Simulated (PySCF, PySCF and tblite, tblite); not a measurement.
# C7H10O: conformers and averaged spectra, part 2 of 3

PySCF and tblite. Atoms count from 0. Earlier steps stand in the parts before.

## 9. Shieldings, conformer 2: PBE0/pcSseg-1

What the job is given:

```
{"job": {"xc": "PBE0", "basis": "pcSseg-1", "kind": "nmr", "pop": false}, "charge": 0, "multiplicity": 1}
C      2.511706    -0.584237    -1.135469
C      1.653040    -0.546910    -0.281616
C      0.606956    -0.493276     0.740009
C     -0.653048    -1.259158     0.298218
C     -1.382228    -0.500578    -0.798903
O     -1.710553     0.804275    -0.397188
C     -0.575295     1.568563    -0.082477
C      0.211159     0.958016     1.066213
H      3.278980    -0.623398    -1.886001
H      1.014266    -0.966932     1.649662
H     -1.321633    -1.361148     1.168566
H     -0.391430    -2.271988    -0.044702
H     -2.327634    -1.000383    -1.056825
H     -0.754738    -0.474957    -1.713837
H     -0.933091     2.574952     0.180792
H      0.081064     1.667072    -0.971914
H     -0.420301     0.952422     1.969607
H      1.104020     1.563983     1.284208
```

What it wrote:

```text
coarse grid: 14888 points
cycle   1  E = -347.3207823871  dE =  1.083e+00  |g| = 5.951e-01  |ddm| = 3.868e+00
cycle   2  E = -347.2817285583  dE =  3.905e-02  |g| = 7.745e-01  |ddm| = 1.375e+00
cycle   3  E = -347.3932335008  dE = -1.115e-01  |g| = 1.087e-01  |ddm| = 8.625e-01
cycle   4  E = -347.3953149498  dE = -2.081e-03  |g| = 3.196e-02  |ddm| = 1.124e-01
cycle   5  E = -347.3955178610  dE = -2.029e-04  |g| = 1.352e-02  |ddm| = 3.948e-02
cycle   6  E = -347.3955473296  dE = -2.947e-05  |g| = 7.372e-03  |ddm| = 1.555e-02
cycle   7  E = -347.3955607078  dE = -1.338e-05  |g| = 9.586e-04  |ddm| = 5.151e-03
cycle   8  E = -347.3955609249  dE = -2.172e-07  |g| = 1.876e-04  |ddm| = 1.071e-03
final grid: 143384 points
cycle   9  E = -347.4572394854  dE = -4.031e-05  |g| = 1.143e-02  |ddm| = 4.463e-02
cycle  10  E = -347.4572124579  dE =  2.703e-05  |g| = 1.670e-02  |ddm| = 2.119e-02
cycle  11  E = -347.4572649684  dE = -5.251e-05  |g| = 1.887e-03  |ddm| = 1.339e-02
cycle  12  E = -347.4572657180  dE = -7.497e-07  |g| = 6.386e-04  |ddm| = 1.737e-03
cycle  13  E = -347.4572658091  dE = -9.110e-08  |g| = 2.064e-04  |ddm| = 5.708e-04
cycle  14  E = -347.4572658188  dE = -9.616e-09  |g| = 4.287e-05  |ddm| = 2.307e-04
cycle  15  E = -347.4572658191  dE = -3.765e-10  |g| = 1.004e-05  |ddm| = 6.214e-05
converged SCF energy = -347.4572658191

GIAO shielding tensors (ppm)
atom      isotropic    diamagn.    paramagn.     s11        s22        s33       span
  0 C      107.289     259.297    -152.008     33.367     39.364    249.138    215.771
  1 C       94.202     265.216    -171.014    -13.630      1.956    294.280    307.909
  2 C      158.664     242.654     -83.989    149.126    153.570    173.297     24.172
  3 C      151.206     247.826     -96.621    143.118    150.647    159.851     16.733
  4 C      119.897     244.048    -124.151     94.334    102.245    163.111     68.777
  5 O      288.347     394.337    -105.990    232.519    297.784    334.737    102.218
  6 C      119.895     244.063    -124.168     94.321    102.258    163.105     68.784
  7 C      151.180     247.823     -96.643    143.083    150.608    159.849     16.766
  8 H       29.258      33.473      -4.215     24.071     24.160     39.542     15.471
  9 H       28.583      28.388       0.195     23.971     26.634     35.144     11.172
 10 H       29.655      30.087      -0.432     26.145     27.212     35.607      9.462
 11 H       30.017      29.436       0.581     25.904     28.214     35.934     10.030
 12 H       27.651      27.904      -0.252     22.961     26.516     33.477     10.517
 13 H       27.520      29.178      -1.658     23.659     27.263     31.638      7.980
 14 H       27.652      27.908      -0.255     22.964     26.515     33.477     10.513
 15 H       27.519      29.182      -1.664     23.659     27.264     31.633      7.975
 16 H       29.654      30.087      -0.433     26.146     27.211     35.605      9.459
 17 H       30.017      29.439       0.578     25.902     28.215     35.933     10.031
```

Wall time 22 s (1 thread of Arm Neoverse V2, shared host); peak memory 1.1 GiB.

This run: HOMO -7.13 eV, LUMO 0.90 eV; dipole 1.00 D.

## 10. Single-point energy, conformer 2: PBE0/def2-TZVP

The job, as its differences from that of step 9:

```diff
@@ -1,2 +1,2 @@
-{"job": {"xc": "PBE0", "basis": "pcSseg-1", "kind": "nmr", "pop": false}, "charge": 0, "multiplicity": 1}
+{"job": {"xc": "PBE0", "basis": "def2-TZVP", "kind": "sp"}, "charge": 0, "multiplicity": 1}
 C      2.511706    -0.584237    -1.135469
```

What it wrote:

```text
coarse grid: 14888 points
cycle   1  E = -347.5568088324  dE =  1.071e+00  |g| = 6.245e-01  |ddm| = 3.860e+00
cycle   2  E = -347.5019445706  dE =  5.486e-02  |g| = 8.442e-01  |ddm| = 2.573e+00
cycle   3  E = -347.6354094172  dE = -1.335e-01  |g| = 1.210e-01  |ddm| = 1.975e+00
cycle   4  E = -347.6379372473  dE = -2.528e-03  |g| = 3.702e-02  |ddm| = 1.529e-01
cycle   5  E = -347.6382375733  dE = -3.003e-04  |g| = 1.030e-02  |ddm| = 4.744e-02
cycle   6  E = -347.6382527011  dE = -1.513e-05  |g| = 5.632e-03  |ddm| = 1.364e-02
cycle   7  E = -347.6382602439  dE = -7.543e-06  |g| = 1.317e-03  |ddm| = 4.083e-03
final grid: 143384 points
cycle   8  E = -347.6237876600  dE = -9.163e-05  |g| = 1.191e-02  |ddm| = 1.871e-01
cycle   9  E = -347.6237602972  dE =  2.736e-05  |g| = 1.705e-02  |ddm| = 2.106e-02
cycle  10  E = -347.6238149717  dE = -5.467e-05  |g| = 1.600e-03  |ddm| = 1.336e-02
cycle  11  E = -347.6238154473  dE = -4.756e-07  |g| = 6.414e-04  |ddm| = 2.667e-03
cycle  12  E = -347.6238155264  dE = -7.903e-08  |g| = 3.043e-04  |ddm| = 7.056e-04
cycle  13  E = -347.6238155472  dE = -2.080e-08  |g| = 7.451e-05  |ddm| = 2.732e-04
cycle  14  E = -347.6238155484  dE = -1.229e-09  |g| = 1.194e-05  |ddm| = 1.023e-04
cycle  15  E = -347.6238155484  dE = -3.354e-11  |g| = 3.021e-06  |ddm| = 2.575e-05
converged SCF energy = -347.6238155484
```

Wall time 29 s (1 thread of Arm Neoverse V2, shared host); peak memory 1.1 GiB.

Key values: HOMO -7.14 eV, LUMO 0.77 eV; dipole 0.96 D.

## 11. Shieldings, conformer 3: PBE0/pcSseg-1

What the job is given:

```
{"job": {"xc": "PBE0", "basis": "pcSseg-1", "kind": "nmr", "pop": false}, "charge": 0, "multiplicity": 1}
C      3.282610    -0.487721    -0.461114
C      2.116887    -0.336209    -0.168623
C      0.710175    -0.148680     0.164272
C     -0.208687    -1.127333    -0.576868
C     -1.636414    -0.982132    -0.033188
O     -1.866071     0.281585     0.540324
C     -1.296087     1.319361    -0.211705
C      0.235548     1.292037    -0.114694
H      4.317265    -0.623052    -0.714031
H      0.592837    -0.340068     1.245184
H      0.143969    -2.162102    -0.458413
H     -0.163358    -0.901741    -1.654757
H     -1.820917    -1.712414     0.769281
H     -2.372784    -1.180663    -0.838230
H     -1.701135     2.261717     0.183961
H     -1.619766     1.247563    -1.269704
H      0.596501     1.953782     0.686336
H      0.680670     1.652388    -1.055403
```

What it wrote:

```text
coarse grid: 14888 points
cycle   1  E = -347.3111118892  dE =  1.072e+00  |g| = 5.948e-01  |ddm| = 3.927e+00
cycle   2  E = -347.2726123644  dE =  3.850e-02  |g| = 7.734e-01  |ddm| = 1.503e+00
cycle   3  E = -347.3828931004  dE = -1.103e-01  |g| = 1.089e-01  |ddm| = 9.161e-01
cycle   4  E = -347.3850174209  dE = -2.124e-03  |g| = 2.941e-02  |ddm| = 1.210e-01
cycle   5  E = -347.3852058894  dE = -1.885e-04  |g| = 9.559e-03  |ddm| = 3.887e-02
cycle   6  E = -347.3852174303  dE = -1.154e-05  |g| = 6.259e-03  |ddm| = 1.234e-02
cycle   7  E = -347.3852270358  dE = -9.606e-06  |g| = 1.080e-03  |ddm| = 4.636e-03
final grid: 143384 points
cycle   8  E = -347.4482363041  dE = -4.615e-05  |g| = 1.142e-02  |ddm| = 5.813e-02
cycle   9  E = -347.4482125486  dE =  2.376e-05  |g| = 1.619e-02  |ddm| = 2.539e-02
cycle  10  E = -347.4482631877  dE = -5.064e-05  |g| = 1.291e-03  |ddm| = 1.483e-02
cycle  11  E = -347.4482635353  dE = -3.476e-07  |g| = 2.983e-04  |ddm| = 1.611e-03
cycle  12  E = -347.4482635496  dE = -1.430e-08  |g| = 1.334e-04  |ddm| = 4.268e-04
cycle  13  E = -347.4482635527  dE = -3.079e-09  |g| = 7.189e-05  |ddm| = 1.505e-04
cycle  14  E = -347.4482635539  dE = -1.239e-09  |g| = 1.390e-05  |ddm| = 6.423e-05
cycle  15  E = -347.4482635540  dE = -4.968e-11  |g| = 1.529e-06  |ddm| = 1.447e-05
converged SCF energy = -347.4482635540

GIAO shielding tensors (ppm)
atom      isotropic    diamagn.    paramagn.     s11        s22        s33       span
  0 C      108.903     258.980    -150.077     37.929     41.783    246.998    209.069
  1 C       93.560     255.940    -162.380    -12.320     -6.448    299.446    311.766
  2 C      163.499     246.172     -82.673    156.390    160.898    173.209     16.820
  3 C      154.365     249.083     -94.718    141.617    153.355    168.122     26.505
  4 C      118.987     240.643    -121.655     93.813    103.013    160.136     66.323
  5 O      320.704     395.387     -74.683    276.710    323.568    361.832     85.122
  6 C      122.598     243.621    -121.023     97.288    107.144    163.361     66.073
  7 C      151.627     247.341     -95.714    132.405    156.885    165.592     33.187
  8 H       29.333      33.197      -3.864     24.224     24.319     39.458     15.234
  9 H       28.788      29.327      -0.539     24.068     28.377     33.919      9.851
 10 H       29.719      29.801      -0.082     25.589     28.394     35.175      9.585
 11 H       29.841      30.830      -0.989     26.416     28.649     34.457      8.041
 12 H       27.526      27.877      -0.351     22.472     26.587     33.519     11.047
 13 H       27.648      27.521       0.127     22.446     27.037     33.460     11.014
 14 H       27.631      27.534       0.097     22.839     26.596     33.457     10.617
 15 H       28.173      28.974      -0.801     23.519     27.494     33.507      9.987
 16 H       29.134      29.614      -0.480     24.688     27.811     34.903     10.215
 17 H       30.077      30.055       0.022     26.039     29.297     34.896      8.857
```

Wall time 22 s (1 thread of Arm Neoverse V2, shared host); peak memory 0.99 GiB.

In short: HOMO -7.26 eV, LUMO 1.13 eV; dipole 0.96 D.

## 12. Single-point energy, conformer 3: PBE0/def2-TZVP

The job, as its differences from that of step 11:

```diff
@@ -1,2 +1,2 @@
-{"job": {"xc": "PBE0", "basis": "pcSseg-1", "kind": "nmr", "pop": false}, "charge": 0, "multiplicity": 1}
+{"job": {"xc": "PBE0", "basis": "def2-TZVP", "kind": "sp"}, "charge": 0, "multiplicity": 1}
 C      3.282610    -0.487721    -0.461114
```

What it wrote:

```text
coarse grid: 14888 points
cycle   1  E = -347.5478326199  dE =  1.060e+00  |g| = 6.234e-01  |ddm| = 4.575e+00
cycle   2  E = -347.4937359909  dE =  5.410e-02  |g| = 8.424e-01  |ddm| = 2.319e+00
cycle   3  E = -347.6254613207  dE = -1.317e-01  |g| = 1.218e-01  |ddm| = 1.706e+00
cycle   4  E = -347.6280504212  dE = -2.589e-03  |g| = 3.561e-02  |ddm| = 1.674e-01
cycle   5  E = -347.6283389367  dE = -2.885e-04  |g| = 7.446e-03  |ddm| = 5.460e-02
cycle   6  E = -347.6283494080  dE = -1.047e-05  |g| = 2.231e-03  |ddm| = 1.180e-02
cycle   7  E = -347.6283505973  dE = -1.189e-06  |g| = 5.196e-04  |ddm| = 3.094e-03
final grid: 143384 points
cycle   8  E = -347.6155527265  dE = -1.023e-04  |g| = 1.072e-02  |ddm| = 2.014e-01
cycle   9  E = -347.6155332975  dE =  1.943e-05  |g| = 1.491e-02  |ddm| = 2.575e-02
cycle  10  E = -347.6155751904  dE = -4.189e-05  |g| = 1.681e-03  |ddm| = 1.471e-02
cycle  11  E = -347.6155757086  dE = -5.182e-07  |g| = 6.105e-04  |ddm| = 2.654e-03
cycle  12  E = -347.6155757735  dE = -6.494e-08  |g| = 3.082e-04  |ddm| = 6.385e-04
cycle  13  E = -347.6155757959  dE = -2.239e-08  |g| = 7.528e-05  |ddm| = 3.066e-04
cycle  14  E = -347.6155757972  dE = -1.254e-09  |g| = 1.612e-05  |ddm| = 1.039e-04
cycle  15  E = -347.6155757972  dE = -6.150e-11  |g| = 2.936e-06  |ddm| = 2.697e-05
converged SCF energy = -347.6155757972
```

It took 27 s on 1 thread of Arm Neoverse V2, shared host; peak memory 1.1 GiB.

This run: HOMO -7.25 eV, LUMO 0.96 eV; dipole 0.85 D.

## 13. Couplings, conformer 1: B3LYP/pcSseg-1+pcJ-1

What the job is given:

```
{"job": {"xc": "B3LYP", "basis": {"default": "pcSseg-1", "H": "pcJ-1"}, "nuclei": ["H", "F", "P", "Si", "B"], "kind": "j"}, "charge": 0, "multiplicity": 1}
C      3.276707     0.603939     0.009875
C      2.086726     0.478965    -0.179008
C      0.652645     0.319021    -0.390826
C     -0.178847     0.965444     0.726781
C     -1.658934     0.708494     0.491939
O     -1.944574    -0.660226     0.383645
C     -1.264623    -1.266521    -0.682290
C      0.244260    -1.154490    -0.533196
H      4.332245     0.715353     0.176055
H      0.397157     0.831637    -1.338807
H      0.019189     2.047519     0.778026
H      0.119709     0.529466     1.694095
H     -1.988327     1.240768    -0.426651
H     -2.259913     1.093843     1.328860
H     -1.579214    -0.808805    -1.645181
H     -1.577936    -2.320820    -0.701157
H      0.750165    -1.613236    -1.397068
H      0.564806    -1.704036     0.366907
```

What it wrote:

```text
coarse grid: 14888 points
cycle   1  E = -347.7186297225  dE =  1.012e+00  |g| = 6.748e-01  |ddm| = 3.769e+00
cycle   2  E = -347.6324759250  dE =  8.615e-02  |g| = 9.679e-01  |ddm| = 1.705e+00
cycle   3  E = -347.8100521216  dE = -1.776e-01  |g| = 1.401e-01  |ddm| = 1.184e+00
cycle   4  E = -347.8136264230  dE = -3.574e-03  |g| = 3.686e-02  |ddm| = 1.438e-01
cycle   5  E = -347.8139220586  dE = -2.956e-04  |g| = 1.203e-02  |ddm| = 4.165e-02
cycle   6  E = -347.8139420507  dE = -1.999e-05  |g| = 7.182e-03  |ddm| = 1.570e-02
cycle   7  E = -347.8139544248  dE = -1.237e-05  |g| = 1.829e-03  |ddm| = 5.759e-03
cycle   8  E = -347.8139552266  dE = -8.018e-07  |g| = 2.624e-04  |ddm| = 1.562e-03
final grid: 143384 points
cycle   9  E = -347.8933920895  dE = -5.500e-05  |g| = 6.333e-03  |ddm| = 3.900e-02
cycle  10  E = -347.8933829606  dE =  9.129e-06  |g| = 9.165e-03  |ddm| = 1.163e-02
cycle  11  E = -347.8934006504  dE = -1.769e-05  |g| = 1.706e-03  |ddm| = 7.467e-03
cycle  12  E = -347.8934012583  dE = -6.078e-07  |g| = 5.929e-04  |ddm| = 1.579e-03
cycle  13  E = -347.8934013344  dE = -7.617e-08  |g| = 1.977e-04  |ddm| = 5.505e-04
cycle  14  E = -347.8934013427  dE = -8.259e-09  |g| = 5.004e-05  |ddm| = 2.051e-04
cycle  15  E = -347.8934013432  dE = -4.776e-10  |g| = 1.213e-05  |ddm| = 6.512e-05
converged SCF energy = -347.8934013432

Indirect spin-spin couplings (Hz)
  i      j    bonds     total        FC       PSO       DSO        SD
  8 H    9 H    4     -3.902    -3.684     1.169    -1.388         -
  8 H   12 H    6     -0.172    -0.033     0.669    -0.808         -
  8 H   13 H    6     -0.213    -0.075     0.661    -0.798         -
  8 H   14 H    6     -0.172    -0.033     0.668    -0.808         -
  8 H   15 H    6     -0.213    -0.075     0.661    -0.798         -
  9 H   10 H    3      4.275     4.237    -0.076     0.114         -
  9 H   11 H    3     13.034    13.358     2.185    -2.508         -
  9 H   13 H    4     -0.531    -0.306     1.232    -1.457         -
  9 H   15 H    4     -0.534    -0.309     1.232    -1.457         -
  9 H   16 H    3      4.266     4.229    -0.074     0.112         -
  9 H   17 H    3     13.044    13.367     2.185    -2.508         -
 10 H   11 H    2    -14.791   -14.830     1.804    -1.764         -
 10 H   12 H    3      2.395     2.379     0.007     0.009         -
 10 H   13 H    3      1.864     1.925     0.264    -0.325         -
 10 H   14 H    5     -0.223    -0.040     0.887    -1.070         -
 10 H   15 H    5      0.484     0.775     1.553    -1.845         -
 10 H   16 H    4      1.794     2.016     1.522    -1.744         -
 10 H   17 H    4     -0.600    -0.393     1.298    -1.505         -
 11 H   12 H    3     13.290    13.684     2.181    -2.575         -
 11 H   13 H    3      5.123     5.143     0.003    -0.024         -
 11 H   14 H    5     -0.313    -0.041     1.347    -1.619         -
 11 H   16 H    4     -0.600    -0.393     1.297    -1.504         -
 12 H   13 H    2    -13.295   -13.195     1.678    -1.779         -
 12 H   14 H    4      0.268     0.010    -1.532     1.789         -
 12 H   15 H    4     -0.741    -0.437     1.456    -1.759         -
 12 H   16 H    5     -0.223    -0.040     0.888    -1.071         -
 12 H   17 H    5     -0.313    -0.041     1.347    -1.619         -
 13 H   14 H    4     -0.740    -0.436     1.455    -1.759         -
 13 H   15 H    4      0.199     0.492     1.745    -2.038         -
 13 H   16 H    5      0.482     0.773     1.553    -1.845         -
 14 H   15 H    2    -13.283   -13.182     1.678    -1.779         -
 14 H   16 H    3      2.387     2.371     0.009     0.007         -
 14 H   17 H    3     13.285    13.679     2.182    -2.576         -
 15 H   16 H    3      1.871     1.932     0.263    -0.324         -
 15 H   17 H    3      5.118     5.138     0.003    -0.023         -
 16 H   17 H    2    -14.782   -14.821     1.804    -1.765         -
```

It took 41 s on 1 thread of Arm Neoverse V2, shared host; peak memory 1 GiB.

Key values: HOMO -7.13 eV, LUMO 0.84 eV; dipole 0.87 D.

## 14. Couplings, conformer 2: B3LYP/pcSseg-1+pcJ-1

What the job is given:

```
{"job": {"xc": "B3LYP", "basis": {"default": "pcSseg-1", "H": "pcJ-1"}, "nuclei": ["H", "F", "P", "Si", "B"], "kind": "j"}, "charge": 0, "multiplicity": 1}
C      2.511706    -0.584237    -1.135469
C      1.653040    -0.546910    -0.281616
C      0.606956    -0.493276     0.740009
C     -0.653048    -1.259158     0.298218
C     -1.382228    -0.500578    -0.798903
O     -1.710553     0.804275    -0.397188
C     -0.575295     1.568563    -0.082477
C      0.211159     0.958016     1.066213
H      3.278980    -0.623398    -1.886001
H      1.014266    -0.966932     1.649662
H     -1.321633    -1.361148     1.168566
H     -0.391430    -2.271988    -0.044702
H     -2.327634    -1.000383    -1.056825
H     -0.754738    -0.474957    -1.713837
H     -0.933091     2.574952     0.180792
H      0.081064     1.667072    -0.971914
H     -0.420301     0.952422     1.969607
H      1.104020     1.563983     1.284208
```

What it wrote:

```text
coarse grid: 14888 points
cycle   1  E = -347.7190833457  dE =  1.005e+00  |g| = 6.731e-01  |ddm| = 3.729e+00
cycle   2  E = -347.6375077547  dE =  8.158e-02  |g| = 9.549e-01  |ddm| = 1.663e+00
cycle   3  E = -347.8101907671  dE = -1.727e-01  |g| = 1.370e-01  |ddm| = 1.165e+00
cycle   4  E = -347.8135571907  dE = -3.366e-03  |g| = 3.803e-02  |ddm| = 1.411e-01
cycle   5  E = -347.8138733690  dE = -3.162e-04  |g| = 1.171e-02  |ddm| = 4.438e-02
cycle   6  E = -347.8138919746  dE = -1.861e-05  |g| = 6.705e-03  |ddm| = 1.615e-02
cycle   7  E = -347.8139027072  dE = -1.073e-05  |g| = 1.759e-03  |ddm| = 5.352e-03
cycle   8  E = -347.8139034569  dE = -7.497e-07  |g| = 2.601e-04  |ddm| = 1.492e-03
final grid: 143384 points
cycle   9  E = -347.8925057343  dE = -5.315e-05  |g| = 6.719e-03  |ddm| = 4.148e-02
cycle  10  E = -347.8924949259  dE =  1.081e-05  |g| = 9.934e-03  |ddm| = 1.266e-02
cycle  11  E = -347.8925151328  dE = -2.021e-05  |g| = 1.679e-03  |ddm| = 8.369e-03
cycle  12  E = -347.8925157196  dE = -5.868e-07  |g| = 5.725e-04  |ddm| = 1.497e-03
cycle  13  E = -347.8925157896  dE = -7.000e-08  |g| = 2.156e-04  |ddm| = 5.169e-04
cycle  14  E = -347.8925157996  dE = -9.995e-09  |g| = 4.693e-05  |ddm| = 2.194e-04
cycle  15  E = -347.8925158000  dE = -4.284e-10  |g| = 9.977e-06  |ddm| = 6.197e-05
converged SCF energy = -347.8925158000

Indirect spin-spin couplings (Hz)
  i      j    bonds     total        FC       PSO       DSO        SD
  8 H    9 H    4     -4.163    -3.936     1.198    -1.424         -
  8 H   10 H    5     -0.390    -0.170     1.071    -1.291         -
  8 H   12 H    6     -0.204    -0.035     0.704    -0.872         -
  8 H   13 H    6     -0.166    -0.081    -0.092     0.008         -
  8 H   14 H    6     -0.204    -0.036     0.703    -0.872         -
  8 H   15 H    6     -0.165    -0.081    -0.092     0.008         -
  8 H   16 H    5     -0.394    -0.174     1.072    -1.291         -
  9 H   10 H    3      5.370     5.306    -0.242     0.307         -
  9 H   11 H    3      2.787     2.839     0.267    -0.319         -
  9 H   12 H    4      0.965     1.172     1.468    -1.674         -
  9 H   13 H    4     -0.969    -0.744     1.372    -1.596         -
  9 H   14 H    4      0.963     1.170     1.468    -1.674         -
  9 H   15 H    4     -0.968    -0.743     1.371    -1.596         -
  9 H   16 H    3      5.365     5.301    -0.242     0.306         -
  9 H   17 H    3      2.793     2.845     0.266    -0.318         -
 10 H   11 H    2    -14.388   -14.401     1.867    -1.854         -
 10 H   12 H    3      5.040     5.065     0.016    -0.041         -
 10 H   13 H    3     13.506    13.900     2.170    -2.563         -
 10 H   15 H    5     -0.319    -0.040     1.337    -1.617         -
 10 H   17 H    4     -0.357    -0.157     1.281    -1.481         -
 11 H   12 H    3      1.900     1.952     0.236    -0.289         -
 11 H   13 H    3      2.335     2.303    -0.046     0.078         -
 11 H   14 H    5      0.600     0.893     1.564    -1.857         -
 11 H   15 H    5     -0.242    -0.044     0.918    -1.116         -
 11 H   16 H    4     -0.357    -0.157     1.281    -1.482         -
 11 H   17 H    4      1.970     2.199     1.538    -1.767         -
 12 H   13 H    2    -13.248   -13.171     1.643    -1.719         -
 12 H   15 H    4     -0.737    -0.442     1.411    -1.706         -
 12 H   17 H    5      0.599     0.892     1.564    -1.857         -
 13 H   14 H    4     -0.736    -0.441     1.411    -1.705         -
 13 H   15 H    4      0.382     0.101    -1.682     1.963         -
 13 H   16 H    5     -0.319    -0.040     1.337    -1.617         -
 13 H   17 H    5     -0.242    -0.044     0.919    -1.116         -
 14 H   15 H    2    -13.252   -13.175     1.642    -1.718         -
 14 H   16 H    3      5.033     5.058     0.017    -0.042         -
 14 H   17 H    3      1.905     1.957     0.236    -0.288         -
 15 H   16 H    3     13.494    13.887     2.170    -2.563         -
 15 H   17 H    3      2.331     2.300    -0.046     0.078         -
 16 H   17 H    2    -14.379   -14.392     1.868    -1.854         -
```

Run time: 42 s. Hardware: 1 thread of Arm Neoverse V2, shared host; peak memory 1.1 GiB.

Key values: HOMO -6.88 eV, LUMO 0.64 eV; dipole 1.02 D.

(Continued in part 3 of 3.)
